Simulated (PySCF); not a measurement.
# C₄H₃BrClFO− (doublet): open-shell or spin-flip excitations

What do calculations give for the open-shell or spin-flip excitations of C₄H₃BrClFO− (doublet) (`C/C(Cl)=C(/F)C(=O)Br`)?

Programs: PySCF 2.14.0, with routines of our own; each step states its level. All values are computed. Atoms count from 0.

## 1. The system as given

11 atoms, charge -1, multiplicity 2; geometry from: GFN2-xTB.

## 2. Open-shell or spin-flip excitations: unrestricted TDDFT M06-2X/def2-SVPD in tetrahydrofuran

What the job is given:

```
{"job": {"kind": "uabs", "xc": "M06-2X", "basis": "def2-SVPD", "nstates": 10, "tda": false, "solvent": "tetrahydrofuran", "pol": false}, "charge": -1, "multiplicity": 2}
C     -1.414211    -0.695097    -0.153689
C     -0.670746     0.579623     0.014409
Cl    -1.655973     2.018742     0.048969
C      0.710688     0.718693     0.097490
F      1.198768     1.995435     0.190850
C      1.611891    -0.331318     0.104892
O      1.474948    -1.549053     0.052115
Br     3.553229     0.336999     0.211695
H     -2.161808    -0.826127     0.634215
H     -1.937590    -0.728797    -1.115286
H     -0.703770    -1.516431    -0.111624
```

Level: unrestricted TDDFT M06-2X/def2-SVPD, vertical, IEF-PCM tetrahydrofuran (non-equilibrium linear response), core orbitals frozen in the response.

Launch:

```sh
$ OMP_NUM_THREADS=1 python excited_run.py task.json out
```

One launch serves the whole session: the jobs run in the order shown.

Standard output:

```text
coarse grid: 52264 points
cycle   1  E = -3362.8208247100  dE =  8.735e-02  |g| = 5.867e-01  |ddm| = 4.507e+00
cycle   2  E = -3362.6169480562  dE =  2.039e-01  |g| = 9.552e-01  |ddm| = 2.154e+00
cycle   3  E = -3362.9650236483  dE = -3.481e-01  |g| = 8.218e-02  |ddm| = 1.491e+00
cycle   4  E = -3362.9674537472  dE = -2.430e-03  |g| = 4.717e-02  |ddm| = 1.924e-01
cycle   5  E = -3362.9683770638  dE = -9.233e-04  |g| = 9.325e-03  |ddm| = 6.334e-02
cycle   6  E = -3362.9684691246  dE = -9.206e-05  |g| = 4.711e-03  |ddm| = 2.843e-02
cycle   7  E = -3362.9684970763  dE = -2.795e-05  |g| = 1.998e-03  |ddm| = 1.283e-02
cycle   8  E = -3362.9685059688  dE = -8.893e-06  |g| = 7.273e-04  |ddm| = 9.103e-03
final grid: 108584 points
cycle   9  E = -3362.9677164380  dE = -6.089e-06  |g| = 1.347e-03  |ddm| = 3.745e-02
cycle  10  E = -3362.9677168739  dE = -4.359e-07  |g| = 1.204e-03  |ddm| = 5.924e-03
cycle  11  E = -3362.9677175513  dE = -6.775e-07  |g| = 2.594e-04  |ddm| = 2.390e-03
cycle  12  E = -3362.9677175976  dE = -4.632e-08  |g| = 1.284e-04  |ddm| = 8.522e-04
cycle  13  E = -3362.9677176221  dE = -2.451e-08  |g| = 6.366e-05  |ddm| = 5.625e-04
cycle  14  E = -3362.9677176271  dE = -4.963e-09  |g| = 2.984e-05  |ddm| = 2.097e-04
cycle  15  E = -3362.9677176287  dE = -1.565e-09  |g| = 1.358e-05  |ddm| = 1.735e-04
cycle  16  E = -3362.9677176289  dE = -1.883e-10  |g| = 3.638e-06  |ddm| = 5.120e-05
converged SCF energy = -3362.9677176289

<S^2> of the reference = 0.7694 (exact 0.7500)

Excitations
state   eV       nm        f      <S^2>   main configurations
  1   1.8606    666.4   0.00003   0.804   Ha->La 0.81
  2   3.4607    358.3   0.00022   0.832   Ha->L+1a 0.68
  3   3.5613    348.1   0.00018   0.818   Ha->L+2a 0.61
  4   3.6256    342.0   0.01029   0.769   Hb->Lb 0.60, Ha->L+10a 0.22
  5   4.3690    283.8   0.00003   0.794   Ha->L+3a 0.74
  6   4.4416    279.1   0.00081   0.837   H-1b->Lb 0.78, H-3b->Lb 0.10
  7   4.4634    277.8   0.00973   0.797   Ha->L+4a 0.46, Ha->L+1a 0.15, Ha->L+2a 0.12, Ha->L+6a 0.09
  8   4.5506    272.5   0.30336   0.796   Ha->L+5a 0.69, Hb->Lb 0.17
  9   4.8074    257.9   0.00288   0.797   Ha->L+6a 0.76, Ha->La 0.10, Ha->L+4a 0.08
 10   4.9160    252.2   0.33210   0.832   Ha->L+10a 0.51, Ha->L+5a 0.20, Hb->Lb 0.12
```

Wall time 3.1 min (1 thread of Arm Neoverse V1, shared host); peak memory 0.94 GiB.

Key values:

| quantity | value |
| --- | --- |
| ⟨S²⟩ | 0.769 |

Löwdin spin populations:

| atom | value (e) |
| --- | --- |
| C0 | 0.03 |
| C1 | 0.37 |
| Cl2 | 0.06 |
| C3 | 0.03 |
| F4 | -0.01 |
| C5 | 0.25 |
| O6 | 0.21 |
| Br7 | 0.02 |
| H8 | 0.01 |
| H9 | 0.02 |
| H10 | 0.00 |

With diffuse functions Löwdin's scheme smears the spin, so small populations can have the wrong sign.

## 3. Open-shell or spin-flip excitations: unrestricted TDDFT M06-2X/def2-SVPD

The job, as its differences from that of step 2:

```diff
@@ -1,2 +1,2 @@
-{"job": {"kind": "uabs", "xc": "M06-2X", "basis": "def2-SVPD", "nstates": 10, "tda": false, "solvent": "tetrahydrofuran", "pol": false}, "charge": -1, "multiplicity": 2}
+{"job": {"kind": "uabs", "xc": "M06-2X", "basis": "def2-SVPD", "nstates": 10, "tda": false}, "charge": -1, "multiplicity": 2}
 C     -1.414211    -0.695097    -0.153689
```

Level: unrestricted TDDFT M06-2X/def2-SVPD, vertical, gas phase, core orbitals frozen in the response.

Standard output:

```text
coarse grid: 52264 points
cycle   1  E = -3362.7448767235  dE =  1.629e-01  |g| = 5.954e-01  |ddm| = 4.505e+00
cycle   2  E = -3362.4636029495  dE =  2.813e-01  |g| = 1.059e+00  |ddm| = 2.448e+00
cycle   3  E = -3362.8953722803  dE = -4.318e-01  |g| = 1.063e-01  |ddm| = 1.678e+00
cycle   4  E = -3362.8994919559  dE = -4.120e-03  |g| = 5.890e-02  |ddm| = 2.555e-01
cycle   5  E = -3362.9009100114  dE = -1.418e-03  |g| = 1.192e-02  |ddm| = 8.357e-02
cycle   6  E = -3362.9010328801  dE = -1.229e-04  |g| = 5.482e-03  |ddm| = 3.660e-02
cycle   7  E = -3362.9010706613  dE = -3.778e-05  |g| = 2.348e-03  |ddm| = 1.516e-02
cycle   8  E = -3362.9010823337  dE = -1.167e-05  |g| = 1.341e-03  |ddm| = 1.024e-02
cycle   9  E = -3362.9010844016  dE = -2.068e-06  |g| = 6.372e-04  |ddm| = 4.616e-03
final grid: 108584 points
cycle  10  E = -3362.9002836929  dE = -5.751e-06  |g| = 1.377e-03  |ddm| = 3.840e-02
cycle  11  E = -3362.9002838209  dE = -1.280e-07  |g| = 1.440e-03  |ddm| = 7.009e-03
cycle  12  E = -3362.9002848093  dE = -9.884e-07  |g| = 2.793e-04  |ddm| = 3.556e-03
cycle  13  E = -3362.9002848535  dE = -4.425e-08  |g| = 9.552e-05  |ddm| = 6.735e-04
cycle  14  E = -3362.9002848654  dE = -1.190e-08  |g| = 5.976e-05  |ddm| = 4.203e-04
cycle  15  E = -3362.9002848688  dE = -3.373e-09  |g| = 2.706e-05  |ddm| = 1.683e-04
cycle  16  E = -3362.9002848704  dE = -1.573e-09  |g| = 1.192e-05  |ddm| = 1.543e-04
cycle  17  E = -3362.9002848707  dE = -2.747e-10  |g| = 3.417e-06  |ddm| = 6.672e-05
converged SCF energy = -3362.9002848707

Static polarisability (au): isotropic 110.547, principal 69.907 100.190 161.544

<S^2> of the reference = 0.7674 (exact 0.7500)

Excitations
state   eV       nm        f      <S^2>   main configurations
  1   1.8416    673.2   0.00002   0.798   Ha->La 0.62, Ha->L+6a 0.23
  2   3.0857    401.8   0.00059   0.830   Ha->L+1a 0.71, Ha->L+13a 0.12
  3   3.2122    386.0   0.00095   0.783   Ha->L+2a 0.83
  4   3.6485    339.8   0.00596   0.767   Hb->Lb 0.61, Ha->L+14a 0.12, Ha->L+5a 0.10, Ha->L+11a 0.10
  5   3.9096    317.1   0.00046   0.783   Ha->L+3a 0.46, Ha->L+4a 0.24, Ha->L+7a 0.10, Ha->L+2a 0.08
  6   3.9903    310.7   0.00190   0.803   Ha->L+6a 0.46, Ha->La 0.24, Ha->L+3a 0.08
  7   4.1309    300.1   0.00220   0.788   Ha->L+4a 0.51, Ha->L+6a 0.15, Ha->L+3a 0.13
  8   4.2405    292.4   0.10470   0.782   Ha->L+5a 0.83, Hb->Lb 0.12
  9   4.2463    292.0   0.00018   0.835   H-1b->Lb 0.76, H-3b->Lb 0.12
 10   4.5730    271.1   0.00003   0.837   Ha->L+7a 0.58, Ha->L+3a 0.21
```

Run time: 3.7 min. Hardware: 1 thread of Arm Neoverse V1, shared host; peak memory 0.91 GiB.

Key values:

| quantity | value |
| --- | --- |
| ⟨S²⟩ | 0.767 |

## 4. What came out

| quantity | value |
| --- | --- |
| lowest and brightest state of nearly pure spin, of 10 (step 2, unrestricted TDDFT M06-2X/def2-SVPD in tetrahydrofuran) | 1.86 eV; 4.92 eV, f = 0.332 |
| lowest and brightest state of nearly pure spin, of 10 (step 3, unrestricted TDDFT M06-2X/def2-SVPD) | 1.84 eV; 4.24 eV, f = 0.105 |

What this shows: For an anion in the gas phase, states above the energy of detachment are held by the basis alone, so excitations and responses hang on it. The lowest state of nearly pure spin runs from 1.84 to 1.86 eV over the runs.
